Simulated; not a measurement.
# Hg2TeO: how the settings move a single-point run

Aim: see which settings change the result for Hg2TeO, by how much, and at what cost. The cell is built on a prototype (ordering on zincblende) and needn't be the phase found in nature.

Method: reference: DFT, r2SCAN, plane waves, PAW.

1 further run of the same task is left out (it didn't finish).

## Step 1: The system as given

It takes space group R3m (No. 160, trigonal). Conventional cell: a = 4.060 Å, b = 4.060 Å, c = 21.348 Å, α = 90.00°, β = 90.00°, γ = 120.00°. O (site symmetry 3m) is surrounded by 4 Hg at 2.18 to 2.40 Å. Around Te (site symmetry 3m) lie 4 Hg at 2.81 to 2.88 Å. Around Hg (site symmetry 3m) lie 3 O at 2.40 Å and 1 Te at 2.88 Å. Around Hg (site symmetry 3m) lie 1 O at 2.18 Å and 3 Te at 2.81 Å.

Structure file:

```
O Te Hg
1.0
     2.02990    1.17196    7.11612
    -2.02990    1.17196    7.11612
     0.00000   -2.34392    7.11612
O Te Hg
1 1 2
Direct
  0.99943 0.99943 0.99943
  0.50703 0.50703 0.50703
  0.64208 0.64208 0.64208
  0.10146 0.10146 0.10146
```

## Step 2: Baseline

The input, input.yaml:

```yaml
crystal:
  lattice:
    - [2.0298973275, 1.1719617685, 7.1161181455]
    - [-2.0298973275, 1.1719617685, 7.1161181455]
    - [0.0, -2.3439235369, 7.1161181455]
  atoms:
    - { symbol: O, position: [-0.00057079, -0.00057079, -0.00057079] }
    - { symbol: Te, position: [0.5070346251, 0.5070346251, 0.5070346251] }
    - { symbol: Hg, position: [0.6420796031, 0.6420796031, 0.6420796031] }
    - { symbol: Hg, position: [0.1014565619, 0.1014565619, 0.1014565619] }
kpoints:
  mp_grid: { grid: [6, 6, 6] }
hamiltonian:
  xc: r2scan
scf:
  occupations: { method: fermi_dirac, width: 0.02 }
  n_extra_bands: 5
output:
  forces: true
  stress: true
  eigenvalues: true
```

Launch:

```sh
$ dft run input.yaml --threads 4 --pin off --max-ram 3686MiB --backend cpu --events-out ev --progress --plain --runs-dir out
```

From the output:

```text
[...]
Basis set: ecut = 500 eV, 2587 PW (Γ), FFT grids on a1−a3, a2−a3, a3, exchange–correlation on 120×120×240 points (64 copies of the dense FFT grid, shifted against one another)
[...]
k-points: 32 of 216 (time reversal used)
[...]
SCF iter   1: F=—  HF=-35216.608609 eV  |F-HF|=—  |Δ(HF+E_count)|=         —  Δρ=8.35e-3  dr2=6.63e-2  dr2_τ=6.90e-2  ethr=1.77e-3  ⟨swp⟩=6.9  Hψ=4582  notcnv=0
preconditioner: auto → LDOS  [metal: Δε(μ)=0.024 eV  Ē_g=10.522 eV  σ=0.020 eV  W_gap=0.27  n_scr=28 (ndim 8)  ℏωp=22.1 eV  f_vac=0.122  D(μ)=3.44/eV (n_scr^D=28)  β→1.0]
SCF iter   2: F=—  HF=-35216.626639 eV  |F-HF|=—  |Δ(HF+E_count)|=   1.80e-2  Δρ=6.25e-3  dr2=3.79e-2  dr2_τ=4.94e-3  ethr=1.07e-4  ⟨swp⟩=3.0  Hψ=2259  notcnv=0  defer=16
[...]
SCF iter   8: F=—  HF=-35216.618092 eV  |F-HF|=—  |Δ(HF+E_count)|=   4.33e-8  Δρ=1.08e-5  dr2=1.43e-7  dr2_τ=1.55e-8  ethr=2.83e-9  ⟨swp⟩=2.0  Hψ=1651  notcnv=0  defer=16
SCF iter   9: F=-35216.618092 eV  HF=-35216.618092 eV  |F-HF|=9.24e-9  |Δ(HF+E_count)|=   6.72e-8  Δρ=3.63e-6  dr2=1.44e-8  dr2_τ=9.37e-10  ethr=1.61e-10  ⟨swp⟩=8.2  Hψ=4688  notcnv=0
[...]
SCF converged after 9 iterations
Free energy (F): -35216.618092 eV
[...]
E sigma→0 (E₀):  -35216.616181 eV
[...]
Fermi energy:    9.364687 eV
[...]
  P = ⅓ Tr σ = -0.0033 GPa (-0.033 kbar)
[...]
```

Run time: 15 s. Hardware: 4 threads of Arm Neoverse N1, shared host; peak memory 0.61 GiB.

## Step 3: Changing settings: mp_grid.grid [5, 5, 5]

input.yaml, as its differences from that of step 2:

```diff
@@ -11,3 +11,3 @@
 kpoints:
-  mp_grid: { grid: [6, 6, 6] }
+  mp_grid: { grid: [5, 5, 5] }
 hamiltonian:
```

Launch:

```sh
$ dft run input.yaml --threads 4 --pin off --max-ram 3686MiB --backend cpu --events-out ev --progress --plain --runs-dir out
```

The program printed, cut to the lines that bear on the results:

```text
Warning: RAYON_NUM_THREADS=4 ignored (pool sized by the plan → 4); use --threads N
[...]
scf.n_extra_bands = 5 over 31 filled bands (N_el = 62.0): the run solves 36 bands
[...]
Pseudopotentials: kind: paw
Pseudopotential: O, paw, valence charge 6, recommended cutoff 500 eV (meta_gga), O.paw
Pseudopotential: Te, paw, valence charge 16, recommended cutoff 500 eV (meta_gga), Te.paw
Pseudopotential: Hg, paw, valence charge 20, recommended cutoff 500 eV (meta_gga), Hg.paw
Functional definition: r2SCAN
[...]
Crystal: 4 atoms, lattice volume = 101.574 Å³
Basis set: ecut = 500 eV, 2587 PW (Γ), FFT grids on a1−a3, a2−a3, a3, exchange–correlation on 120×120×240 points (64 copies of the dense FFT grid, shifted against one another)
Bands: 36, of which v1, the nominal top of the filled ones, is band 31 counted from 1 (30 counted from 0)
Symmetry: 6 space group operations
Space group: R3m (ITA 160), of the structure as read, at distance tolerance 4.7e-5 Å
k-points: 19 of 125 (time reversal used)
[...]
SCF iter   1: F=—  HF=-35216.604816 eV  |F-HF|=—  |Δ(HF+E_count)|=         —  Δρ=8.37e-3  dr2=6.57e-2  dr2_τ=6.96e-2  ethr=1.77e-3  ⟨swp⟩=6.8  Hψ=2715  notcnv=0
[...]
SCF iter   9: F=-35216.614539 eV  HF=-35216.614539 eV  |F-HF|=4.00e-10  |Δ(HF+E_count)|=   6.56e-8  Δρ=3.43e-6  dr2=1.74e-8  dr2_τ=1.42e-9  ethr=1.61e-10  ⟨swp⟩=8.6  Hψ=2799  notcnv=0
[...]
SCF converged after 9 iterations
Free energy (F): -35216.614539 eV
[...]
E sigma→0 (E₀):  -35216.612414 eV
Entropy (-TS):   -0.004251 eV (-1.063 meV/atom)
Fermi energy:    9.289631 eV
[...]
--- Forces (eV/Å), atoms counted from 1 ---
  atom   1  O     -0.00000000     0.00000000     0.01067957
  atom   2  Te    -0.00000000     0.00000000     0.00712132
  atom   3  Hg    -0.00000000    -0.00000000    -0.03237330
  atom   4  Hg     0.00000000     0.00000000     0.01465843
[...]
--- Stress (GPa, compression-positive) ---
        0.078038      -0.000000      -0.000000
       -0.000000       0.078038      -0.000000
       -0.000000      -0.000000      -0.130418
  P = ⅓ Tr σ = 0.0086 GPa (0.086 kbar)
--- Band table (eV; the first three rows and the last of 19) ---
[...]
```

It took 11 s on 4 threads of Arm Neoverse N1, shared host; peak memory 0.59 GiB.

Changing the k-point mesh moves the energy by +0.9 meV/atom, and the largest force goes from 0.00 to 0.03 eV/Å. Sampling errors of the energy have no fixed sign.

## Step 4: Variant: n_extra_bands 24

input.yaml, as its differences from that of step 2:

```diff
@@ -16,3 +16,3 @@
   occupations: { method: fermi_dirac, width: 0.02 }
-  n_extra_bands: 5
+  n_extra_bands: 24
 output:
```

Launch:

```sh
$ dft run input.yaml --threads 4 --pin off --max-ram 3686MiB --backend cpu --events-out ev --progress --plain --runs-dir out
```

The program printed, cut to the lines that bear on the results:

```text
Warning: RAYON_NUM_THREADS=4 ignored (pool sized by the plan → 4); use --threads N
[...]
scf.n_extra_bands = 24 over 31 filled bands (N_el = 62.0): the run solves 55 bands
[...]
Pseudopotentials: kind: paw
Pseudopotential: O, paw, valence charge 6, recommended cutoff 500 eV (meta_gga), O.paw
Pseudopotential: Te, paw, valence charge 16, recommended cutoff 500 eV (meta_gga), Te.paw
Pseudopotential: Hg, paw, valence charge 20, recommended cutoff 500 eV (meta_gga), Hg.paw
Functional definition: r2SCAN
[...]
Crystal: 4 atoms, lattice volume = 101.574 Å³
Basis set: ecut = 500 eV, 2587 PW (Γ), FFT grids on a1−a3, a2−a3, a3, exchange–correlation on 120×120×240 points (64 copies of the dense FFT grid, shifted against one another)
Bands: 55, of which v1, the nominal top of the filled ones, is band 31 counted from 1 (30 counted from 0)
Symmetry: 6 space group operations
[...]
SCF iter   9: F=-35216.618092 eV  HF=-35216.618092 eV  |F-HF|=9.21e-9  |Δ(HF+E_count)|=   7.51e-8  Δρ=3.59e-6  dr2=1.39e-8  dr2_τ=8.73e-10  ethr=1.61e-10  ⟨swp⟩=13.2  Hψ=10719  notcnv=0
[...]
SCF converged after 9 iterations
Free energy (F): -35216.618092 eV
[...]
E sigma→0 (E₀):  -35216.616181 eV
Entropy (-TS):   -0.003823 eV (-0.956 meV/atom)
Fermi energy:    9.364685 eV
[...]
--- Forces (eV/Å), atoms counted from 1 ---
  atom   1  O      0.00000000    -0.00000000    -0.00050613
  atom   2  Te     0.00000000     0.00000000     0.00070316
  atom   3  Hg    -0.00000000    -0.00000000    -0.00071723
  atom   4  Hg     0.00000000     0.00000000     0.00047092
[...]
--- Stress (GPa, compression-positive) ---
       -0.004733      -0.000000      -0.000000
       -0.000000      -0.004733       0.000000
       -0.000000       0.000000      -0.000453
  P = ⅓ Tr σ = -0.0033 GPa (-0.033 kbar)
--- Band table (eV; the first three rows and the last of 32) ---
[...]
```

It took 19 s on 4 threads of Arm Neoverse N1, shared host; peak memory 0.68 GiB.

Energy and cycle count are those of the reference, so the change (band count) left the result and the number of cycles as they were.

## Step 5: Variant: mp_grid.shift [0.5, 0.5, 0.5]

input.yaml, as its differences from that of step 2:

```diff
@@ -11,3 +11,3 @@
 kpoints:
-  mp_grid: { grid: [6, 6, 6] }
+  mp_grid: { grid: [6, 6, 6], shift: [0.5, 0.5, 0.5] }
 hamiltonian:
```

Launch:

```sh
$ dft run input.yaml --threads 4 --pin off --max-ram 3686MiB --backend cpu --events-out ev --progress --plain --runs-dir out
```

The program printed, cut to the lines that bear on the results:

```text
Warning: RAYON_NUM_THREADS=4 ignored (pool sized by the plan → 4); use --threads N
[...]
scf.n_extra_bands = 5 over 31 filled bands (N_el = 62.0): the run solves 36 bands
[...]
Pseudopotentials: kind: paw
Pseudopotential: O, paw, valence charge 6, recommended cutoff 500 eV (meta_gga), O.paw
Pseudopotential: Te, paw, valence charge 16, recommended cutoff 500 eV (meta_gga), Te.paw
Pseudopotential: Hg, paw, valence charge 20, recommended cutoff 500 eV (meta_gga), Hg.paw
Functional definition: r2SCAN
[...]
Crystal: 4 atoms, lattice volume = 101.574 Å³
Basis set: ecut = 500 eV, 2587 PW (Γ), FFT grids on a1−a3, a2−a3, a3, exchange–correlation on 120×120×240 points (64 copies of the dense FFT grid, shifted against one another)
Bands: 36, of which v1, the nominal top of the filled ones, is band 31 counted from 1 (30 counted from 0)
Symmetry: 6 space group operations
[...]
SCF iter   1: F=—  HF=-35216.605252 eV  |F-HF|=—  |Δ(HF+E_count)|=         —  Δρ=8.32e-3  dr2=6.42e-2  dr2_τ=6.91e-2  ethr=1.77e-3  ⟨swp⟩=6.8  Hψ=4005  notcnv=0
[...]
SCF iter   9: F=-35216.615468 eV  HF=-35216.615468 eV  |F-HF|=4.00e-9  |Δ(HF+E_count)|=   8.57e-9  Δρ=2.59e-6  dr2=7.82e-9  dr2_τ=6.43e-10  ethr=1.61e-10  ⟨swp⟩=8.0  Hψ=4003  notcnv=0
[...]
SCF converged after 9 iterations
Free energy (F): -35216.615468 eV
[...]
E sigma→0 (E₀):  -35216.613155 eV
Entropy (-TS):   -0.004626 eV (-1.157 meV/atom)
Fermi energy:    9.392879 eV
[...]
--- Forces (eV/Å), atoms counted from 1 ---
  atom   1  O      0.00000000    -0.00000000    -0.00448120
  atom   2  Te    -0.00000000     0.00000000     0.00233563
  atom   3  Hg    -0.00000000    -0.00000000    -0.03423534
  atom   4  Hg     0.00000000     0.00000000     0.03643904
[...]
--- Stress (GPa, compression-positive) ---
        0.091423      -0.000000      -0.000000
       -0.000000       0.091423      -0.000000
       -0.000000      -0.000000      -0.157595
  P = ⅓ Tr σ = 0.0084 GPa (0.084 kbar)
--- Band table (eV; the first three rows and the last of 28) ---
[...]
```

It took 14 s on 4 threads of Arm Neoverse N1, shared host; peak memory 0.61 GiB.

Changing the k-point mesh moves the energy by +0.7 meV/atom, and the largest force goes from 0.00 to 0.04 eV/Å. Sampling errors of the energy have no fixed sign.

## Step 6: Changing settings: xc pbesol

input.yaml, as its differences from that of step 2:

```diff
@@ -13,3 +13,3 @@
 hamiltonian:
-  xc: r2scan
+  xc: pbesol
 scf:
```

Launch:

```sh
$ dft run input.yaml --threads 4 --pin off --max-ram 3686MiB --backend cpu --events-out ev --progress --plain --runs-dir out
```

The program printed, cut to the lines that bear on the results:

```text
Warning: RAYON_NUM_THREADS=4 ignored (pool sized by the plan → 4); use --threads N
[...]
scf.n_extra_bands = 5 over 31 filled bands (N_el = 62.0): the run solves 36 bands
[...]
Pseudopotentials: kind: paw
Pseudopotential: O, paw, valence charge 6, recommended cutoff 420 eV (normal), O.paw
Pseudopotential: Te, paw, valence charge 16, recommended cutoff 420 eV (normal), Te.paw
Pseudopotential: Hg, paw, valence charge 20, recommended cutoff 420 eV (normal), Hg.paw
Functional definition: PBEsol
[...]
Crystal: 4 atoms, lattice volume = 101.574 Å³
Basis set: ecut = 420 eV, 1991 PW (Γ), FFT grids on a1−a3, a2−a3, a3, exchange–correlation on 60×60×108 points (8 copies of the dense FFT grid, shifted against one another)
Bands: 36, of which v1, the nominal top of the filled ones, is band 31 counted from 1 (30 counted from 0)
Symmetry: 6 space group operations
[...]
SCF iter   1: F=—  HF=-34795.969594 eV  |F-HF|=—  |Δ(HF+E_count)|=         —  Δρ=1.08e-2  dr2=1.24e-1  ethr=1.77e-3  ⟨swp⟩=6.8  Hψ=4559  notcnv=0
[...]
SCF iter   8: F=-34795.949225 eV  HF=-34795.949225 eV  |F-HF|=4.85e-8  |Δ(HF+E_count)|=   5.63e-8  Δρ=7.22e-6  dr2=8.02e-8  ethr=1.61e-10  ⟨swp⟩=8.2  Hψ=5130  notcnv=0
[...]
SCF converged after 8 iterations
Free energy (F): -34795.949225 eV
[...]
E sigma→0 (E₀):  -34795.946913 eV
Entropy (-TS):   -0.004624 eV (-1.156 meV/atom)
Fermi energy:    9.418554 eV
[...]
--- Forces (eV/Å), atoms counted from 1 ---
  atom   1  O      0.00000000     0.00000000     0.03451366
  atom   2  Te     0.00000000    -0.00000000    -0.05802686
  atom   3  Hg    -0.00000000    -0.00000000    -0.02704844
  atom   4  Hg     0.00000000     0.00000000     0.05047463
[...]
--- Stress (GPa, compression-positive) ---
       -1.327762      -0.000000       0.000000
       -0.000000      -1.327762      -0.000000
        0.000000      -0.000000      -1.355122
  P = ⅓ Tr σ = -1.3369 GPa (-13.369 kbar)
--- Band table (eV; the first three rows and the last of 32) ---
[...]
```

It took 4.9 s on 4 threads of Arm Neoverse N1, shared host; peak memory 0.42 GiB.

A change of functional puts the total energy on another scale; the pressure goes from 0.0 to -1.3 GPa and the largest force goes from 0.00 to 0.06 eV/Å. At this fixed cell a lower pressure means that this functional prefers a smaller volume than the reference. Cost: 8 SCF cycles against 9, 4.9 s against 15 s.

## Step 7: Comparison

```csv
run,ending,energy change,pressure (GPa),gap (eV),force (eV/Å),cycles,time
reference,converged,0,0.0,0.00,0.00,9,15 s
"1: mp_grid.grid [5, 5, 5]",converged,+0.9 meV/atom,0.0,0.00,0.03,9,11 s
2: n_extra_bands 24,converged,0.0 meV/atom,0.0,0.00,0.00,9,19 s
"3: mp_grid.shift [0.5, 0.5, 0.5]",converged,+0.7 meV/atom,0.0,0.00,0.04,9,14 s
4: xc pbesol,converged,not comparable,-1.3,0.00,0.06,8,4.9 s
```

Residual by cycle in the longest SCF loop of each run; runs are numbered as in the table. The quantity is the density residual dr2, in eV.

```csv
cycle,reference,run 1,run 2,run 3,run 4
1,0.0663,0.0657,0.0652,0.0642,0.124
2,0.0379,0.033,0.0373,0.0175,0.16
3,0.00434,0.00343,0.00439,0.00153,0.00316
4,5.9e-4,5.7e-4,6.1e-4,2.9e-4,2.9e-4
5,1.6e-4,1.5e-4,1.7e-4,5.3e-5,1.1e-4
6,1.7e-5,2.2e-5,1.6e-5,1.6e-5,6.6e-6
7,1.7e-6,1.0e-6,1.9e-6,1.9e-6,5.5e-7
8,1.4e-7,1.6e-7,1.4e-7,1.5e-7,8.0e-8
9,1.4e-8,1.7e-8,1.4e-8,7.8e-9,-
```

Of the converged runs whose energies compare with the reference's, «mp_grid.grid [5, 5, 5]» moves the energy most (+0.9 meV/atom) and «n_extra_bands 24» least (0.0 meV/atom). Semilocal functionals close small gaps, so the missing gap need not be the real solid's. Of the variants the dearest is «n_extra_bands 24» (19 s), the cheapest «xc pbesol» (4.9 s), on a shared host.
